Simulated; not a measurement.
# Si2BH4OF: geometry optimisation

Aim: relax Si2BH4OF at this level.

Program: an electronic-structure code. Level of theory: RKS PBE0-D4/def2-SVPD. These are calculated values, not measurements.

## (1) Starting geometry

SMILES `FB1O[SiH2][SiH2]1`, 9 atoms, charge 0, spin multiplicity 1.

Atoms are counted from 1 here; the program's logs count them from 0.

Bond lengths: F1–B2 1.339 Å, B2–O3 1.368 Å, B2–Si5 2.065 Å, O3–Si4 1.770 Å, Si4–Si5 2.347 Å, Si4–H6 1.501 Å, Si4–H7 1.501 Å, Si5–H8 1.502 Å, Si5–H9 1.502 Å. Angles: F1–B2–O3 120.9°, F1–B2–Si5 134.2°, O3–B2–Si5 104.9°, B2–O3–Si4 104.1°, O3–Si4–Si5 82.7°, O3–Si4–H6 107.8°, O3–Si4–H7 107.9°, Si5–Si4–H6 121.3°, Si5–Si4–H7 121.4°, H6–Si4–H7 109.9°, B2–Si5–Si4 68.3°, B2–Si5–H8 118.4°, B2–Si5–H9 118.8°, Si4–Si5–H8 117.3°, Si4–Si5–H9 117.7°, H8–Si5–H9 110.7°.

As a file:

| atom | x (Å) | y (Å) | z (Å) |
| --- | --- | --- | --- |
| F1 | -1.27652 | -2.02680 | 1.32088 |
| B2 | -0.63009 | -0.99573 | 0.76207 |
| O3 | -0.12849 | 0.01860 | 1.53129 |
| Si4 | 0.60935 | 1.12177 | 0.36007 |
| Si5 | -0.14051 | -0.48510 | -1.17779 |
| H6 | -0.07189 | 2.45304 | 0.49099 |
| H7 | 2.06419 | 1.25483 | 0.70527 |
| H8 | 0.90250 | -1.29841 | -1.88934 |
| H9 | -1.24014 | -0.08850 | -2.12054 |

## (2) Relaxation

input.yaml reads:

```yaml
crystal:
  periodic: [false, false, false]
  atoms:
    - { symbol: F, position_ang: [-1.276517, -2.026804, 1.32088] }
    - { symbol: B, position_ang: [-0.630094, -0.995726, 0.762072] }
    - { symbol: O, position_ang: [-0.128488, 0.018604, 1.531285] }
    - { symbol: Si, position_ang: [0.609348, 1.121768, 0.360074] }
    - { symbol: Si, position_ang: [-0.140511, -0.485103, -1.17779] }
    - { symbol: H, position_ang: [-0.071889, 2.453041, 0.490994] }
    - { symbol: H, position_ang: [2.064191, 1.254832, 0.705269] }
    - { symbol: H, position_ang: [0.9025, -1.298411, -1.889344] }
    - { symbol: H, position_ang: [-1.240141, -0.088501, -2.12054] }
basis:
  gaussian: { orbitals: def2-SVPD }
hamiltonian:
  xc: pbe0
  dispersion: d4
output:
  forces: true
relax:
  f_tol: 0.003
  max_steps: 120
```

The run is started by

```bash
> dft run input.yaml --threads 1 --pin off --max-ram 2560MiB --backend cpu --events-out ev --progress --plain --runs-dir out
```

The program printed:

```text
Warning: RAYON_NUM_THREADS=1 ignored (pool sized by the plan → 1); use --threads N
The last accepted step is kept in <dir> (removed where the run ends without a failure and the disk answers)
Engine: dft, aarch64-unknown-linux-gnu
Functional definition: PBE0
  parameter a = 0.25
  parameter kappa = 0.804
  parameter beta = 0.06672455060314922
  exchange = (1 - a)*pbe_x(kappa = kappa, mu = beta*pi^2/3) + a*exact_x
  correlation = pbe_c(beta = beta)
1275 factors; their error is unknown
mean field evaluation 1: about -21237.5207 eV, gradient 5.2e1 eV
mean field evaluation 2: about -21223.1640 eV, gradient 9.9e1 eV
mean field evaluation 4: about -21242.2028 eV, gradient 6.3e0 eV
mean field evaluation 8: about -21242.2652 eV, gradient 3.2e-2 eV
mean field evaluation 16: about -21242.4186 eV, gradient 7.4e-5 eV
mean field -21242.41863283 eV, -780.6444861280 hartree, gradient 7.4e-5 eV, S^2 0.000000; 0 other end points of the search recorded, 0 dependent functions left out
the calculation of the forces begins
reference -21242.41867330 eV, -780.6444876153 hartree; 27, 27 occupied and 119, 119 virtual orbitals, 1275 factors
relax step   1: F+E_penalty+E_count = -21242.59742632 eV  Δ(F+E_penalty+E_count) = +0.000e0 eV  max|allowed force component| = 6.702e-1 eV/Å  Δτ_max = 0.0000 Å  (26 SCF iters, accepted)
these checks for a lower state are left out or cut short: starts, cluster_reference, orbital_swaps, neighbouring_geometries, increment
1275 factors; their error is unknown
mean field -21242.43255163 eV, -780.6449976344 hartree, gradient 1.2e-5 eV, S^2 0.000000; 0 other end points of the search recorded, 0 dependent functions left out
the calculation of the forces begins
reference -21242.43259210 eV, -780.6449991216 hartree; 27, 27 occupied and 119, 119 virtual orbitals, 1275 factors
relax step   2: F+E_penalty+E_count = -21242.61184516 eV  Δ(F+E_penalty+E_count) = -1.442e-2 eV  max|allowed force component| = 2.988e-1 eV/Å  Δτ_max = 0.0159 Å  (31 SCF iters, accepted)
these checks for a lower state are left out or cut short: starts, cluster_reference, orbital_swaps, neighbouring_geometries, increment
1275 factors; their error is unknown
mean field -21242.43554475 eV, -780.6451076296 hartree, gradient 1.2e-5 eV, S^2 0.000000; 0 other end points of the search recorded, 0 dependent functions left out
the calculation of the forces begins
reference -21242.43558527 eV, -780.6451091185 hartree; 27, 27 occupied and 119, 119 virtual orbitals, 1275 factors
relax step   3: F+E_penalty+E_count = -21242.61504652 eV  Δ(F+E_penalty+E_count) = -3.201e-3 eV  max|allowed force component| = 5.395e-2 eV/Å  Δτ_max = 0.0116 Å  (31 SCF iters, accepted)
these checks for a lower state are left out or cut short: starts, cluster_reference, orbital_swaps, neighbouring_geometries, increment
1275 factors; their error is unknown
mean field evaluation 32: about -21242.2807 eV, gradient 3.3e-3 eV
mean field -21242.43541522 eV, -780.6451028694 hartree, gradient 1.1e-5 eV, S^2 0.000000; 0 other end points of the search recorded, 0 dependent functions left out
the calculation of the forces begins
reference -21242.43545574 eV, -780.6451043586 hartree; 27, 27 occupied and 119, 119 virtual orbitals, 1275 factors
relax step   4: F+E_penalty+E_count = -21242.61491342 eV  Δ(F+E_penalty+E_count) = +1.331e-4 eV  max|allowed force component| = 7.567e-2 eV/Å  Δτ_max = 0.0083 Å  (31 SCF iters, rejected (line search))
these checks for a lower state are left out or cut short: starts, cluster_reference, orbital_swaps, neighbouring_geometries, increment
1275 factors; their error is unknown
mean field -21242.43577446 eV, -780.6451160712 hartree, gradient 1.1e-5 eV, S^2 0.000000; 0 other end points of the search recorded, 0 dependent functions left out
the calculation of the forces begins
reference -21242.43581498 eV, -780.6451175604 hartree; 27, 27 occupied and 119, 119 virtual orbitals, 1275 factors
relax step   5: F+E_penalty+E_count = -21242.61524502 eV  Δ(F+E_penalty+E_count) = -1.985e-4 eV  max|allowed force component| = 3.617e-3 eV/Å  Δτ_max = 0.0041 Å  (32 SCF iters, accepted)
these checks for a lower state are left out or cut short: starts, cluster_reference, orbital_swaps, neighbouring_geometries, increment
1275 factors; their error is unknown
mean field -21242.43577639 eV, -780.6451161423 hartree, gradient 1.2e-5 eV, S^2 0.000000; 0 other end points of the search recorded, 0 dependent functions left out
the calculation of the forces begins
reference -21242.43581692 eV, -780.6451176316 hartree; 27, 27 occupied and 119, 119 virtual orbitals, 1275 factors
relax step   6: F+E_penalty+E_count = -21242.61524640 eV  Δ(F+E_penalty+E_count) = -1.384e-6 eV  max|allowed force component| = 2.916e-3 eV/Å  Δτ_max = 0.0016 Å  (24 SCF iters, accepted)
1275 factors; their error is unknown
mean field evaluation 64: about -21242.4358 eV, gradient 1.4e-3 eV
mean field -21242.43577639 eV, -780.6451161423 hartree, gradient 1.2e-5 eV, S^2 0.000000; 1 other end points of the search recorded, 0 dependent functions left out
the calculation of the forces begins
reference -21242.43581692 eV, -780.6451176316 hartree; 27, 27 occupied and 119, 119 virtual orbitals, 1275 factors
Total energy: -21242.61528693 eV, -780.6517130327 hartree
Atom 0 at    -1.262376    -2.013417     1.318420 Å, force    -0.001272    -0.002179     0.000004 eV/Å
Atom 1 at    -0.627521    -0.993112     0.757808 Å, force     0.000106     0.000632     0.001191 eV/Å
Atom 2 at    -0.133068     0.020767     1.511552 Å, force     0.000903     0.001121    -0.002252 eV/Å
Atom 3 at     0.603925     1.114623     0.365999 Å, force     0.001177     0.001058    -0.002916 eV/Å
Atom 4 at    -0.136226    -0.479906    -1.174493 Å, force     0.000584     0.001437     0.000867 eV/Å
Atom 5 at    -0.067430     2.439755     0.484555 Å, force    -0.000150    -0.000756     0.001063 eV/Å
Atom 6 at     2.049345     1.244327     0.704707 Å, force    -0.000986    -0.000457     0.001260 eV/Å
Atom 7 at     0.896422    -1.291593    -1.881360 Å, force    -0.000382    -0.000194     0.000101 eV/Å
Atom 8 at    -1.234672    -0.087744    -2.104288 Å, force     0.000019    -0.000661     0.000683 eV/Å
Dipole moment:     0.185450     0.260430    -0.369044 e Å
```

Wall time 46 s (1 thread of Arm Neoverse V2, shared host); peak memory 0.34 GiB.

Step by step:

| step | energy from step 1 (eV) | largest force component (eV/Å) |
| --- | --- | --- |
| 1 | 0.0000 | 0.6702 |
| 2 | -0.0144 | 0.2988 |
| 3 | -0.0176 | 0.0539 |
| 4 | -0.0175 | 0.0757 |
| 5 | -0.0178 | 0.0036 |
| 6 | -0.0178 | 0.0029 |

Bond lengths before and after, largest changes first:

| bond | before (Å) | after (Å) | change (Å) |
| --- | --- | --- | --- |
| O3–Si4 | 1.770 | 1.747 | -0.023 |
| F1–B2 | 1.339 | 1.326 | -0.013 |
| B2–O3 | 1.368 | 1.357 | -0.012 |
| Si4–H6 | 1.501 | 1.490 | -0.011 |
| Si4–H7 | 1.501 | 1.490 | -0.011 |
| Si5–H8 | 1.502 | 1.492 | -0.010 |
| Si5–H9 | 1.502 | 1.492 | -0.010 |
| Si4–Si5 | 2.347 | 2.337 | -0.010 |

## (3) Summary of results

```
             quantity      value
        energy gained  0.0178 eV
root mean square move    0.015 Å
        dipole moment     2.35 D
```

Bond lengths: F1–B2 1.326 Å, B2–O3 1.357 Å, B2–Si5 2.059 Å, O3–Si4 1.747 Å, Si4–Si5 2.337 Å, Si4–H6 1.490 Å, Si4–H7 1.490 Å, Si5–H8 1.492 Å, Si5–H9 1.492 Å. Angles: F1–B2–O3 121.0°, F1–B2–Si5 134.7°, O3–B2–Si5 104.4°, B2–O3–Si4 104.9°, O3–Si4–Si5 82.6°, O3–Si4–H6 108.3°, O3–Si4–H7 108.3°, Si5–Si4–H6 121.1°, Si5–Si4–H7 121.1°, H6–Si4–H7 110.0°, B2–Si5–Si4 68.1°, B2–Si5–H8 118.3°, B2–Si5–H9 118.4°, Si4–Si5–H8 117.7°, Si4–Si5–H9 117.7°, H8–Si5–H9 110.9°. No frequencies were computed here.
